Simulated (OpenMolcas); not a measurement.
# Cm⁴⁺ with 6 ligands (fluoride): CASSCF levels and susceptibility

Which state of Cm⁴⁺ lies lowest among these ligands, how large is the field, and what χT follows?

Program: OpenMolcas 26.06. Level of theory: state-averaged CASSCF, spin-orbit coupling by RASSI with atomic mean-field integrals. These are calculated values, not measurements, unless marked.

### 1 Starting point

| Item | Value |
| --- | --- |
| Species | Cm⁴⁺ (curium, Z = 96, 92 electrons) |
| Basis | ANO-RCC-VDZP [8s7p5d3f1g], 168 functions with the ligands |
| Scalar Hamiltonian | DKH2, point nucleus |
| Inactive shells | 1s 2s 2p 3s 3p 3d 4s 4p 4d 4f 5s 5p 5d 6s 6p of the metal, and all ligand shells |
| Active space | 6 electrons in 7 orbitals (5f) |
| Some configurations of this space | 5f6 |
| Orbitals | optimised for the highest spin of each parity, averaged over all roots |

Outer shells as boxes (Hund's rule):

5f6
```
5f [↑ ][↑ ][↑ ][↑ ][↑ ][↑ ][  ]
```

Cm⁴⁺ is taken with 6 ligands (fluoride) in trigonal prism coordination (D3h) at 2.16 Å, a polar angle of 52.0° against the regular 49.1°. A charge of +0.333 e stands 2.4 Å behind each ligand. Ligand basis ANO-RCC-VDZP. The distances are assumed, not relaxed.

```xyz
7

Cm    0.0000    0.0000    0.0000
F     1.7032    0.0000    1.3285
F    -0.8516    1.4750    1.3285
F    -0.8516   -1.4750    1.3285
F     1.7032    0.0000   -1.3285
F    -0.8516    1.4750   -1.3285
F    -0.8516   -1.4750   -1.3285
```

Each step is its own input file, run in one work folder so that later steps find the files of earlier ones. Labels, J, g values, rates, χT and fits are worked out afterwards by a script from the matrices that RASSI stores.

### 2 One- and two-electron integrals

The input, a.inp:

```
&GATEWAY
Coord
7

Cm 0.0 0.0 0.0
F 1.703170 0.000000 1.328462
F -0.851585 1.474989 1.328462
F -0.851585 -1.474989 1.328462
F 1.703170 0.000000 -1.328462
F -0.851585 1.474989 -1.328462
F -0.851585 -1.474989 -1.328462
Basis=Cm.ANO-RCC-VDZP,F.ANO-RCC-VDZP
Group=NoSym
NoMove
AngMom=0.0 0.0 0.0
AMFI
RICD
XField
6 Angstrom 0
3.595581 0.000000 2.804531 0.333333
-1.797790 3.113866 2.804531 0.333333
-1.797790 -3.113866 2.804531 0.333333
3.595581 0.000000 -2.804531 0.333333
-1.797790 3.113866 -2.804531 0.333333
-1.797790 -3.113866 -2.804531 0.333333
&SEWARD
```

Command:

```bash
OMP_NUM_THREADS=1 MOLCAS_MEM=2457 MOLCAS_PROJECT=a pymolcas a.inp > a.log
```

What it wrote:

```text
Basis set label: CM.ANO-RCC...8S7P5D3F1G.

      Electronic valence basis set:
      ------------------
      Associated Effective Charge  96.000000 au
      Associated Actual Charge     96.000000 au
      Nuclear Model: Point charge

      Shell  nPrim  nBasis  Cartesian Spherical Contaminant
         s      26       8        X
         p      23       7        X
         d      17       5                 X
         f      13       3                 X
         g       5       1                 X
                  Relativistic Douglas-Kroll-Hess integrals:
                    - DKH order of Hamiltonian: 2
                    - DKH order of Properties : 0
                  Atomic mean-field integrals
```

### 3 Reference wave functions, septets, 7 roots

The input, a.inp:

```
&RASSCF
FileOrb=start.orb
Symmetry=1
Spin=7
nActEl=6 0 0
Inactive=73
Ras2=7
CIRoot=7 7 1
SDav=7
CIMx=300
Iter=150 100
PrWF=0.3
OrbListing=Nothing
MaxOrb=0
LevShft=1.0
>>> COPY $Project.JobIph JOB001
```

Command:

```bash
OMP_NUM_THREADS=1 MOLCAS_MEM=2457 MOLCAS_PROJECT=a pymolcas a.inp > a.log
```

start.orb holds start orbitals that the driver prepared beforehand, or those of the step before.

What it wrote:

```text
Wave function specifications:
      -----------------------------

      Number of closed shell electrons         146
      Number of electrons in active shells       6
      Max number of holes in RAS1 space          0
      Max nr of electrons in RAS3 space          0
      Number of inactive orbitals               73
      Number of active orbitals                  7
      Number of secondary orbitals              88
      Spin quantum number                      3.0
      State symmetry                             1
Orbital specifications:
      -----------------------

      Symmetry species                           1
                                                 a
      Frozen orbitals                            0
      Inactive orbitals                         73
      Active orbitals                            7
      RAS1 orbitals                              0
      RAS2 orbitals                              7
      RAS3 orbitals                              0
      Secondary orbitals                        88
      Deleted orbitals                           0
      Number of basis functions                168
      Number of CSFs                             7
      Number of root(s) required                 7
      Iter CI   SX   CI       RASSCF       Energy    max ROT     max BLB   max BLB  Level Ln srch  Step   QN
          iter iter root      energy       change     param      element    value   shift minimum  type update
 Nr of preliminary CI iterations:   1
      Total energies have been shifted. Add               -31000.00 au
        1   1    9    0  -788.23864875    0.00E+00  -5.31E-02   40 102 1  3.44E-01*  1.25   0.00    SX    NO
        2   1   10    0  -789.17333326   -9.35E-01*  2.75E-02   40 102 1  1.03E-01*  0.83   0.00    SX    NO
        3   1   10    0  -789.32949706   -1.56E-01*  1.36E-02   70 160 1  5.08E-02*  0.69   0.00    SX    NO
        4   1    9    0  -789.36010435   -3.06E-02* -7.76E-03   46  93 1  2.23E-02*  0.66   0.00    SX    NO
        5   1    9    0  -789.36764951   -7.55E-03* -6.79E-03   46  93 1  1.06E-02*  0.65   1.95    LS   YES
        6   1    9    0  -789.37001129   -2.36E-03* -2.85E-03   41 103 1 -5.83E-03*  0.63   1.08    QN   YES
        7   1    8    0  -789.37029875   -2.87E-04* -1.42E-03   70 160 1 -2.16E-03*  0.64   1.50    LS   YES
        8   1    8    0  -789.37033494   -3.62E-05* -6.82E-04   45 115 1 -2.26E-03*  0.64   1.01    QN   YES
        9   1    7    0  -789.37037464   -3.97E-05*  3.16E-04   37 108 1  1.19E-03*  0.64   1.18    QN   YES
       10   1    7    0  -789.37038163   -6.99E-06*  1.65E-04   70 160 1  3.47E-04*  0.64   1.23    QN   YES
       11   1    6    0  -789.37038289   -1.26E-06*  4.87E-05   42 113 1  1.12E-04*  0.64   1.23    QN   YES
       12   1    6    0  -789.37038308   -1.86E-07* -2.29E-05   37 108 1 -6.02E-05   0.64   1.22    QN   YES
       13   1    5    0  -789.37038310   -2.45E-08* -7.92E-06   43 105 1 -1.73E-05   0.64   1.33    QN   YES
       14   1    4    0  -789.37038310   -3.52E-09   2.40E-06   43 105 1 -6.98E-06   0.64   2.50    QN   YES
      Convergence after 14 iterations
       15   1    4    0  -789.37038310   -6.48E-10   2.40E-06   39 110 1  2.53E-06   0.64   2.50    QN   YES
      Natural orbitals and occupation numbers for root  1
      sym 1:   1.000000   1.000000   1.000000   1.000000   1.000000  -0.000000   1.000000
      Natural orbitals and occupation numbers for root  2
      sym 1:   1.000000   0.000000   1.000000   1.000000   1.000000   1.000000   1.000000
      Natural orbitals and occupation numbers for root  3
      sym 1:   1.000000   1.000000   1.000000   0.000000   1.000000   1.000000   1.000000
::    RASSCF root number  1 Total energy: -31789.37437245
::    RASSCF root number  2 Total energy: -31789.37437245
::    RASSCF root number  3 Total energy: -31789.37194173
::    RASSCF root number  4 Total energy: -31789.37115847
::    RASSCF root number  5 Total energy: -31789.37115846
::    RASSCF root number  6 Total energy: -31789.36518229
::    RASSCF root number  7 Total energy: -31789.36449588
```

### 4 Reference wave functions, quintets, 140 roots

The input, a.inp:

```
&RASSCF
FileOrb=start.orb
Symmetry=1
Spin=5
nActEl=6 0 0
Inactive=73
Ras2=7
CIRoot=140 140 1
SDav=140
CIMx=300
Iter=150 100
PrWF=0.3
OrbListing=Nothing
MaxOrb=0
CIOnly
LevShft=1.0
>>> COPY $Project.JobIph JOB002
```

What it wrote:

```text
Wave function specifications:
      -----------------------------

      Number of closed shell electrons         146
      Number of electrons in active shells       6
      Max number of holes in RAS1 space          0
      Max nr of electrons in RAS3 space          0
      Number of inactive orbitals               73
      Number of active orbitals                  7
      Number of secondary orbitals              88
      Spin quantum number                      2.0
      State symmetry                             1
Orbital specifications:
      -----------------------

      Symmetry species                           1
                                                 a
      Frozen orbitals                            0
      Inactive orbitals                         73
      Active orbitals                            7
      RAS1 orbitals                              0
      RAS2 orbitals                              7
      RAS3 orbitals                              0
      Secondary orbitals                        88
      Deleted orbitals                           0
      Number of basis functions                168
      Number of CSFs                           140
      Number of root(s) required               140
      Iter CI   SX   CI       RASSCF       Energy    max ROT     max BLB   max BLB  Level Ln srch  Step   QN
          iter iter root      energy       change     param      element    value   shift minimum  type update
 Nr of preliminary CI iterations:   1
        1   1    0    0-31789.19857092    0.00E+00   0.00E+00   74  95 1 -1.27E-02*  0.00   0.00    SX    NO
      Natural orbitals and occupation numbers for root  1
      sym 1:   0.969334   0.887939   0.887939   0.729966   0.779551   0.779551   0.965720
      Natural orbitals and occupation numbers for root  2
      sym 1:   0.837603   0.804416   0.818482   0.938149   0.934369   0.732448   0.934533
      Natural orbitals and occupation numbers for root  3
      sym 1:   0.837729   0.732450   0.936328   0.938150   0.932522   0.804413   0.818407
::    RASSCF root number  1 Total energy: -31789.28419151
::    RASSCF root number  2 Total energy: -31789.28205531
::    RASSCF root number  3 Total energy: -31789.28205531
::    RASSCF root number  4 Total energy: -31789.28115827
::    RASSCF root number  5 Total energy: -31789.28115827
::    RASSCF root number  6 Total energy: -31789.27653819
::    RASSCF root number  7 Total energy: -31789.27653819
::    RASSCF root number  8 Total energy: -31789.27429782
::    RASSCF root number  9 Total energy: -31789.27392375
::    RASSCF root number 10 Total energy: -31789.27392375
::    RASSCF root number 11 Total energy: -31789.27294817
::    RASSCF root number 12 Total energy: -31789.27294817
::    RASSCF root number 13 Total energy: -31789.27149244
::    RASSCF root number 14 Total energy: -31789.27110501
::    RASSCF root number 15 Total energy: -31789.26977899
::    RASSCF root number 16 Total energy: -31789.26977899
::    RASSCF root number 17 Total energy: -31789.26969872
::    RASSCF root number 18 Total energy: -31789.26969872
::    RASSCF root number 19 Total energy: -31789.26847305
::    RASSCF root number 20 Total energy: -31789.26823020
::    RASSCF root number 21 Total energy: -31789.26823020
::    RASSCF root number 22 Total energy: -31789.26807112
::    RASSCF root number 23 Total energy: -31789.26800076
::    RASSCF root number 24 Total energy: -31789.26799433
::    RASSCF root number 25 Total energy: -31789.26766423
::    RASSCF root number 26 Total energy: -31789.26766422
::    RASSCF root number 27 Total energy: -31789.26549579
::    RASSCF root number 28 Total energy: -31789.26549579
::    RASSCF root number 29 Total energy: -31789.26383401
::    RASSCF root number 30 Total energy: -31789.26343762
```

CIOnly: the orbitals of an earlier block are kept, and only the CI is solved.

### 5 Reference wave functions, triplets, 162 roots

The input, a.inp:

```
&RASSCF
FileOrb=start.orb
Symmetry=1
Spin=3
nActEl=6 0 0
Inactive=73
Ras2=7
CIRoot=162 162 1
SDav=588
CIMx=300
Iter=150 100
PrWF=0.3
OrbListing=Nothing
MaxOrb=0
CIOnly
LevShft=1.0
>>> COPY $Project.JobIph JOB003
```

What it wrote:

```text
Wave function specifications:
      -----------------------------

      Number of closed shell electrons         146
      Number of electrons in active shells       6
      Max number of holes in RAS1 space          0
      Max nr of electrons in RAS3 space          0
      Number of inactive orbitals               73
      Number of active orbitals                  7
      Number of secondary orbitals              88
      Spin quantum number                      1.0
      State symmetry                             1
Orbital specifications:
      -----------------------

      Symmetry species                           1
                                                 a
      Frozen orbitals                            0
      Inactive orbitals                         73
      Active orbitals                            7
      RAS1 orbitals                              0
      RAS2 orbitals                              7
      RAS3 orbitals                              0
      Secondary orbitals                        88
      Deleted orbitals                           0
      Number of basis functions                168
      Number of CSFs                           588
      Number of root(s) required               162
      Iter CI   SX   CI       RASSCF       Energy    max ROT     max BLB   max BLB  Level Ln srch  Step   QN
          iter iter root      energy       change     param      element    value   shift minimum  type update
 Nr of preliminary CI iterations:   1
        1   1    0    0-31789.18983143    0.00E+00   0.00E+00   74  95 1 -1.69E-02*  0.00   0.00    SX    NO
      Natural orbitals and occupation numbers for root  1
      sym 1:   0.990725   0.977391   0.977392   0.716684   0.678730   0.678728   0.980348
      Natural orbitals and occupation numbers for root  2
      sym 1:   0.991350   0.977385   0.977386   0.716693   0.678730   0.678728   0.979729
      Natural orbitals and occupation numbers for root  3
      sym 1:   0.978622   0.678642   0.889270   0.927277   0.889254   0.678017   0.958917
::    RASSCF root number  1 Total energy: -31789.20935040
::    RASSCF root number  2 Total energy: -31789.20935032
::    RASSCF root number  3 Total energy: -31789.20909770
::    RASSCF root number  4 Total energy: -31789.20909770
::    RASSCF root number  5 Total energy: -31789.20880736
::    RASSCF root number  6 Total energy: -31789.20880736
::    RASSCF root number  7 Total energy: -31789.20868269
::    RASSCF root number  8 Total energy: -31789.20841539
::    RASSCF root number  9 Total energy: -31789.20841539
::    RASSCF root number 10 Total energy: -31789.20808960
::    RASSCF root number 11 Total energy: -31789.20808960
::    RASSCF root number 12 Total energy: -31789.20777773
::    RASSCF root number 13 Total energy: -31789.20777720
::    RASSCF root number 14 Total energy: -31789.20748075
::    RASSCF root number 15 Total energy: -31789.20712515
::    RASSCF root number 16 Total energy: -31789.20712515
::    RASSCF root number 17 Total energy: -31789.20690408
::    RASSCF root number 18 Total energy: -31789.20690408
::    RASSCF root number 19 Total energy: -31789.20629604
::    RASSCF root number 20 Total energy: -31789.20629604
::    RASSCF root number 21 Total energy: -31789.20552711
::    RASSCF root number 22 Total energy: -31789.20552710
::    RASSCF root number 23 Total energy: -31789.20536855
::    RASSCF root number 24 Total energy: -31789.20532596
::    RASSCF root number 25 Total energy: -31789.20522355
::    RASSCF root number 26 Total energy: -31789.20522355
::    RASSCF root number 27 Total energy: -31789.20497065
::    RASSCF root number 28 Total energy: -31789.20497050
::    RASSCF root number 29 Total energy: -31789.20307989
::    RASSCF root number 30 Total energy: -31789.20307989
```

CIOnly: the orbitals of an earlier block are kept, and only the CI is solved.

### 6 Reference wave functions, singlets, 162 roots

The input, a.inp:

```
&RASSCF
FileOrb=start.orb
Symmetry=1
Spin=1
nActEl=6 0 0
Inactive=73
Ras2=7
CIRoot=162 162 1
SDav=490
CIMx=300
Iter=150 100
PrWF=0.3
OrbListing=Nothing
MaxOrb=0
CIOnly
LevShft=1.0
>>> COPY $Project.JobIph JOB004
```

Command:

```bash
OMP_NUM_THREADS=1 MOLCAS_MEM=2457 MOLCAS_PROJECT=a pymolcas a.inp > a.log
```

What it wrote:

```text
Wave function specifications:
      -----------------------------

      Number of closed shell electrons         146
      Number of electrons in active shells       6
      Max number of holes in RAS1 space          0
      Max nr of electrons in RAS3 space          0
      Number of inactive orbitals               73
      Number of active orbitals                  7
      Number of secondary orbitals              88
      Spin quantum number                      0.0
      State symmetry                             1
Orbital specifications:
      -----------------------

      Symmetry species                           1
                                                 a
      Frozen orbitals                            0
      Inactive orbitals                         73
      Active orbitals                            7
      RAS1 orbitals                              0
      RAS2 orbitals                              7
      RAS3 orbitals                              0
      Secondary orbitals                        88
      Deleted orbitals                           0
      Number of basis functions                168
      Number of CSFs                           490
      Number of root(s) required               162
      Iter CI   SX   CI       RASSCF       Energy    max ROT     max BLB   max BLB  Level Ln srch  Step   QN
          iter iter root      energy       change     param      element    value   shift minimum  type update
 Nr of preliminary CI iterations:   1
        1   1    0    0-31789.14859978    0.00E+00   0.00E+00   74  95 1 -1.89E-02*  0.00   0.00    SX    NO
      Natural orbitals and occupation numbers for root  1
      sym 1:   1.004184   1.221880   1.222506   0.640225   0.478276   0.478227   0.954702
      Natural orbitals and occupation numbers for root  2
      sym 1:   1.004184   1.222505   1.221881   0.640225   0.478231   0.478272   0.954702
      Natural orbitals and occupation numbers for root  3
      sym 1:   1.010370   1.360785   1.360786   0.437340   0.470246   0.470245   0.890228
::    RASSCF root number  1 Total energy: -31789.17649631
::    RASSCF root number  2 Total energy: -31789.17649631
::    RASSCF root number  3 Total energy: -31789.17630919
::    RASSCF root number  4 Total energy: -31789.17630524
::    RASSCF root number  5 Total energy: -31789.17594182
::    RASSCF root number  6 Total energy: -31789.17594182
::    RASSCF root number  7 Total energy: -31789.17540676
::    RASSCF root number  8 Total energy: -31789.17540669
::    RASSCF root number  9 Total energy: -31789.17527438
::    RASSCF root number 10 Total energy: -31789.17527395
::    RASSCF root number 11 Total energy: -31789.17524182
::    RASSCF root number 12 Total energy: -31789.17524182
::    RASSCF root number 13 Total energy: -31789.17522727
::    RASSCF root number 14 Total energy: -31789.17504650
::    RASSCF root number 15 Total energy: -31789.17504650
::    RASSCF root number 16 Total energy: -31789.17434104
::    RASSCF root number 17 Total energy: -31789.17434104
::    RASSCF root number 18 Total energy: -31789.17374833
::    RASSCF root number 19 Total energy: -31789.17374833
::    RASSCF root number 20 Total energy: -31789.17237792
::    RASSCF root number 21 Total energy: -31789.17218542
::    RASSCF root number 22 Total energy: -31789.17104869
::    RASSCF root number 23 Total energy: -31789.17104869
::    RASSCF root number 24 Total energy: -31789.17098801
::    RASSCF root number 25 Total energy: -31789.17055593
::    RASSCF root number 26 Total energy: -31789.17055593
::    RASSCF root number 27 Total energy: -31789.17036049
::    RASSCF root number 28 Total energy: -31789.17036049
::    RASSCF root number 29 Total energy: -31789.16988902
::    RASSCF root number 30 Total energy: -31789.16988902
```

CIOnly: the orbitals of an earlier block are kept, and only the CI is solved.

[end of part 1 of 2]

The OpenMolcas run behind this (7 atoms in its input) needed 3.9 min of wall time on one thread of Arm Neoverse V1. The host was shared with other jobs.
